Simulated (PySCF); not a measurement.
# GeSiH6O2 (SMILES O[SiH2][O][GeH3]): PBE/cc-pVDZ

Aim: the vertical ionisation energy of GeSiH6O2 at PBE/cc-pVDZ, from 2 runs. Input form: a Python script.

Program for the calculation: PySCF 2.14.0.

### 1 The molecule

The species is GeSiH6O2 (10 atoms), meant as a singlet with charge 0. As SMILES, `O[SiH2][O][GeH3]`. The shape is that of a PBE0-D4/def2-TZVP optimisation. This is one conformer, not always the lowest.

Bond lengths: O1–Si2 1.644 Å, Si2–O3 1.628 Å, O3–Ge4 1.779 Å, O1–H5 0.958 Å, Si2–H6 1.482 Å, Si2–H7 1.484 Å, Ge4–H8 1.536 Å, Ge4–H9 1.533 Å, Ge4–H10 1.538 Å. Some angles: O1–Si2–O3 112.9°, Si2–O3–Ge4 133.2°, O1–Si2–H6 104.1°, O1–Si2–H7 110.7°, O3–Si2–H6 110.8°, O3–Si2–H7 106.1°, Si2–O1–H5 117.7°, O3–Ge4–H8 107.9°, O3–Ge4–H9 105.8°, O3–Ge4–H10 108.6°.

### 2 A single-point energy at PBE/cc-pVDZ

run.py reads:

```python
from pyscf import gto, dft

molecule = gto.M(
    atom=[
    ('O', (-1.232000, 1.292500, -1.194500)),
    ('Si', (-0.170100, 1.366700, 0.058000)),
    ('O', (0.009600, -0.059300, 0.822200)),
    ('Ge', (0.612100, -1.651600, 0.304700)),
    ('H', (-2.161700, 1.193200, -0.985300)),
    ('H', (1.102700, 1.790700, -0.572300)),
    ('H', (-0.637900, 2.328200, 1.086900)),
    ('H', (-0.584100, -2.461900, -0.216100)),
    ('H', (1.221900, -2.293000, 1.556600)),
    ('H', (1.664600, -1.444700, -0.797100)),
],
    max_memory=1860,
    verbose=3,
    basis='cc-pvdz',
    charge=0,
)

mf = dft.RKS(molecule)
mf.xc = 'pbe'
mf.grids.level = 8
mf.conv_tol = 1e-10
mf.kernel()
if not mf.converged:
    mf = mf.newton().run(mf.mo_coeff, mf.mo_occ)

energy = mf.e_tot
print('E(%s) = %.9f' % ('PBE', energy))
```

Command:

```bash
OMP_NUM_THREADS=1 python run.py
```

Output:

```text
converged SCF energy = -2519.95663133011
E(PBE) = -2519.956631330
```

Run time: 87 s. Hardware: 1 thread of Arm Neoverse V1, shared host; peak memory 0.57 GiB.

### 3 The doublet cation, same level

input.py reads:

```python
from pyscf import gto, dft

system = gto.Mole()
system.atom = [
    ('O', (-1.232000, 1.292500, -1.194500)),
    ('Si', (-0.170100, 1.366700, 0.058000)),
    ('O', (0.009600, -0.059300, 0.822200)),
    ('Ge', (0.612100, -1.651600, 0.304700)),
    ('H', (-2.161700, 1.193200, -0.985300)),
    ('H', (1.102700, 1.790700, -0.572300)),
    ('H', (-0.637900, 2.328200, 1.086900)),
    ('H', (-0.584100, -2.461900, -0.216100)),
    ('H', (1.221900, -2.293000, 1.556600)),
    ('H', (1.664600, -1.444700, -0.797100)),
]
system.charge = 1
system.basis = 'cc-pvdz'
system.verbose = 4
system.spin = 1
system.max_memory = 1860
system.build()

mf = dft.UKS(system)
mf.xc = 'pbe'
mf.grids.level = 8
mf.conv_tol = 1e-10
mf.kernel()
if not mf.converged:
    mf = mf.newton().run(mf.mo_coeff, mf.mo_occ)

energy = mf.e_tot
print('E(%s) = %.9f' % ('PBE', energy))
```

Command:

```bash
OMP_NUM_THREADS=1 python input.py
```

Output:

```text
PySCF version 2.14.0

[... 147 lines left out ...]
converged SCF energy = -2519.59464531245  <S^2> = 0.75254067  2S+1 = 2.0025391
E(PBE) = -2519.594645312
```

It took 4.3 min on 1 thread of Arm Neoverse V1, shared host; peak memory 0.6 GiB.

### 4 What came out

Level: PBE/cc-pVDZ.

```
                                          quantity           value
                    singlet GeSiH6O2: total energy  -2519.95663 Eh
                   singlet GeSiH6O2: dipole moment          1.36 D
                     singlet GeSiH6O2: HOMO energy        -6.87 eV
                     singlet GeSiH6O2: LUMO energy        -0.52 eV
                   singlet GeSiH6O2: HOMO–LUMO gap         6.34 eV
                      doublet cation: total energy  -2519.59465 Eh
doublet cation: HOMO energy (highest over α and β)       -12.84 eV
 doublet cation: LUMO energy (lowest over α and β)       -12.76 eV
                              doublet cation: ⟨S²⟩           0.753
vertical ionisation energy (to the doublet cation)        9.850 eV
```

In words: Removing an electron at fixed nuclei costs 9.85 eV (227 kcal/mol). −ε(HOMO) before ionisation, 6.87 eV, is 2.98 eV below this ionisation energy. Mulliken charges (singlet GeSiH6O2) run from -0.45 on O3 to +0.49 on Si2; they depend strongly on the basis.
